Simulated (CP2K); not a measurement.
# C2H8SiTe (SMILES CC([SiH3])[TeH]) at GFN2-xTB

What is the energy difference between two shapes of C2H8SiTe at GFN2-xTB? 

Program for the calculation: CP2K 2026.2.

2 further runs of the same task are left out: 2 set aside as unsound or not needed.

### 1 The system as given

C2H8SiTe: 12 atoms, total charge 0, spin state singlet. As SMILES, `CC([SiH3])[TeH]`. Geometry: a rough force-field guess. This is one conformer, not always the lowest.

Bond lengths: C1–C2 1.483 Å, C2–Si3 1.843 Å, C2–Te4 2.112 Å, C1–H5 1.090 Å, C1–H6 1.179 Å, C1–H7 1.116 Å, C2–H8 1.079 Å, Si3–H9 1.536 Å, Si3–H10 1.461 Å, Si3–H11 1.478 Å, Te4–H12 1.747 Å. Some angles: C1–C2–Si3 108.9°, C1–C2–Te4 110.9°, Si3–C2–Te4 107.3°, C1–C2–H8 109.8°, Si3–C2–H8 107.7°, Te4–C2–H8 112.2°, C2–C1–H5 113.9°, C2–C1–H6 109.6°, C2–C1–H7 114.1°, C2–Si3–H9 109.8°.

### 2 A single-point energy at GFN2-xTB

mol.inp reads:

```
&GLOBAL
   PROJECT mol
   RUN_TYPE ENERGY
   PRINT_LEVEL MEDIUM
&END GLOBAL
&FORCE_EVAL
   METHOD QS
   &DFT
      # Quickstep
      &QS
         METHOD XTB
         EPS_DEFAULT 1.0E-10
         &XTB
            GFN_TYPE TBLITE
            &TBLITE
               METHOD GFN2
            &END TBLITE
            CHECK_ATOMIC_CHARGES F
         &END XTB
      &END QS
      # cluster boundary conditions
      &POISSON
         PERIODIC NONE
         POISSON_SOLVER ANALYTIC
      &END POISSON
      # SCF settings
      &SCF
         SCF_GUESS ATOMIC
         EPS_SCF 1.0E-07
         MAX_SCF 150
         ADDED_MOS 4
         &DIAGONALIZATION
            ALGORITHM STANDARD
         &END DIAGONALIZATION
         &MIXING
            METHOD DIRECT_P_MIXING
            ALPHA 0.4
         &END MIXING
         &SMEAR ON
            METHOD FERMI_DIRAC
            ELECTRONIC_TEMPERATURE [K] 300
         &END SMEAR
      &END SCF
      # extra output
      &PRINT
         &MOMENTS
            PERIODIC F
            REFERENCE COM
            MAX_MOMENT 1
         &END MOMENTS
         &MO ON
            ENERGIES T
            OCCUPATION_NUMBERS T
            NDIGITS 6
            &EACH
               QS_SCF 0
            &END EACH
            ADD_LAST NUMERIC
         &END MO
         &HIRSHFELD OFF
         &END HIRSHFELD
      &END PRINT
   &END DFT
   # atoms, cell and kinds
   &SUBSYS
      # vacuum box
      &CELL
         ABC 15.6 16.6 15.2
         PERIODIC NONE
      &END CELL
      &COORD
         C      7.102250     9.999800     7.399700
         C      7.010950     8.546500     7.678100
         Si     8.706850     7.890400     7.981200
         Te     6.225850     7.509400     6.013600
         H      7.484850    10.586800     8.235300
         H      6.022850    10.434400     7.211500
         H      7.693450    10.252500     6.488100
         H      6.430150     8.381400     8.572500
         H      9.333650     8.608100     9.186400
         H      9.577150     8.108700     6.828300
         H      8.657150     6.449900     8.307500
         H      6.249950     6.013200     6.915500
      &END COORD
   &END SUBSYS
&END FORCE_EVAL
```

The run is started by

```console
$ OMP_NUM_THREADS=1 cp2k.psmp -i mol.inp -o mol.out
```

The program printed:

```text
CP2K| version string:                                       CP2K version 2026.2
[...]
 GLOBAL| Method name                                                        CP2K
[...]
 GLOBAL| Run type                                                         ENERGY
[...]
                             - Atoms:                                         12
[...]
                             - Spherical basis functions:                     34
[...]
 Number of electrons:                                                         26
[...]
  *** SCF run converged in    19 steps ***
[...]
  Fermi energy:                                                -0.25077670771052
[...]
 TB_DIPOLE| Moment [Debye]          0.32017021      -0.61857523      -0.31112763
 TB_DIPOLE| Derivative [a.u.]       0.00000000       0.00000000       0.00000000
[...]
 ENERGY| Total FORCE_EVAL ( QS ) energy [hartree]            -13.140455881881051
[...]
```

Wall time 0.48 s (1 thread of Arm Neoverse N1, shared host); peak memory 0.14 GiB.

### 3 The distorted shape, same level

mol.inp reads:

```
&GLOBAL
  PROJECT_NAME mol
  RUN_TYPE ENERGY
  PRINT_LEVEL MEDIUM
&END

&FORCE_EVAL
  METHOD QUICKSTEP
  &DFT
    CHARGE 0
    MULTIPLICITY 1
    ! Quickstep
    &QS
      METHOD XTB
      EPS_DEFAULT 1.0E-10
      &XTB
        GFN_TYPE TBLITE
        &TBLITE
          METHOD GFN2
        &END
        CHECK_ATOMIC_CHARGES F
      &END
    &END
    ! cluster boundary conditions
    &POISSON
      PERIODIC NONE
      POISSON_SOLVER ANALYTIC
    &END
    ! self-consistent field
    &SCF
      SCF_GUESS ATOMIC
      EPS_SCF 1.0E-07
      MAX_SCF 150
      ADDED_MOS 4
      &DIAGONALIZATION
        ALGORITHM STANDARD
      &END
      &MIXING
        METHOD DIRECT_P_MIXING
        ALPHA 0.4
      &END
      &SMEAR ON
        METHOD FERMI_DIRAC
        ELECTRONIC_TEMPERATURE [K] 300
      &END
    &END
    ! extra output
    &PRINT
      &MOMENTS
        PERIODIC F
        REFERENCE COM
        MAX_MOMENT 1
      &END
      &MO ON
        ENERGIES T
        OCCUPATION_NUMBERS T
        NDIGITS 6
        &EACH
          QS_SCF 0
        &END
        ADD_LAST NUMERIC
      &END
      &HIRSHFELD OFF
      &END
    &END
  &END
  &SUBSYS
    &CELL
      ABC [angstrom] 15.5 16.6 15.2
      PERIODIC NONE
    &END
    &COORD
      C      7.046552     9.989613     7.402601
      C      6.931436     8.592754     7.674284
      Si     8.653098     7.911953     7.959649
      Te     6.152236     7.535988     6.014636
      H      7.462650    10.579758     8.259122
      H      5.976716    10.429939     7.218786
      H      7.615972    10.283429     6.471756
      H      6.367582     8.376428     8.595678
      H      9.291042     8.638815     9.185364
      H      9.523284     8.114372     6.828575
      H      8.607448     6.457052     8.323559
      H      6.178598     6.020242     6.898963
    &END
  &END
&END
```

The run is started by

```console
$ OMP_NUM_THREADS=1 cp2k.psmp -i mol.inp -o mol.out
```

The program printed:

```text
CP2K| version string:                                       CP2K version 2026.2
[...]
 GLOBAL| Method name                                                        CP2K
[...]
 GLOBAL| Run type                                                         ENERGY
[...]
                             - Atoms:                                         12
[...]
                             - Spherical basis functions:                     34
[...]
 Number of electrons:                                                         26
[...]
  *** SCF run converged in    18 steps ***
[...]
  Fermi energy:                                                -0.25070204142991
[...]
 TB_DIPOLE| Moment [Debye]          0.35311861      -0.62479161      -0.44743254
 TB_DIPOLE| Derivative [a.u.]       0.00000000       0.00000000       0.00000000
[...]
 ENERGY| Total FORCE_EVAL ( QS ) energy [hartree]            -13.134090205383274
[...]
```

Wall time 0.5 s (1 thread of Arm Neoverse N1, shared host); peak memory 0.14 GiB.

### 4 What came out

Level: GFN2-xTB.

| quantity | value |
| --- | --- |
| first shape: total energy | -13.14046 Eh |
| first shape: dipole moment (from atomic charges alone) | 0.76 D |
| first shape: HOMO energy | -9.59 eV |
| first shape: LUMO energy | -5.93 eV |
| first shape: HOMO–LUMO gap | 3.66 eV |
| distorted shape: total energy | -13.13409 Eh |
| distorted shape: dipole moment (from atomic charges alone) | 0.85 D |
| distorted shape: HOMO energy | -9.57 eV |
| distorted shape: LUMO energy | -5.93 eV |
| distorted shape: HOMO–LUMO gap | 3.65 eV |
| energy change with the atoms displaced | 0.173 eV |

With the atoms displaced the energy rises by 0.17 eV (16.7 kJ/mol). The first shape isn't relaxed at this level, so the change isn't measured from a minimum. The dipole (first shape) comes from point charges on the atoms alone, without atomic dipoles, so it is partial. The dipole (distorted shape) comes from point charges on the atoms alone, without atomic dipoles, so it is partial.
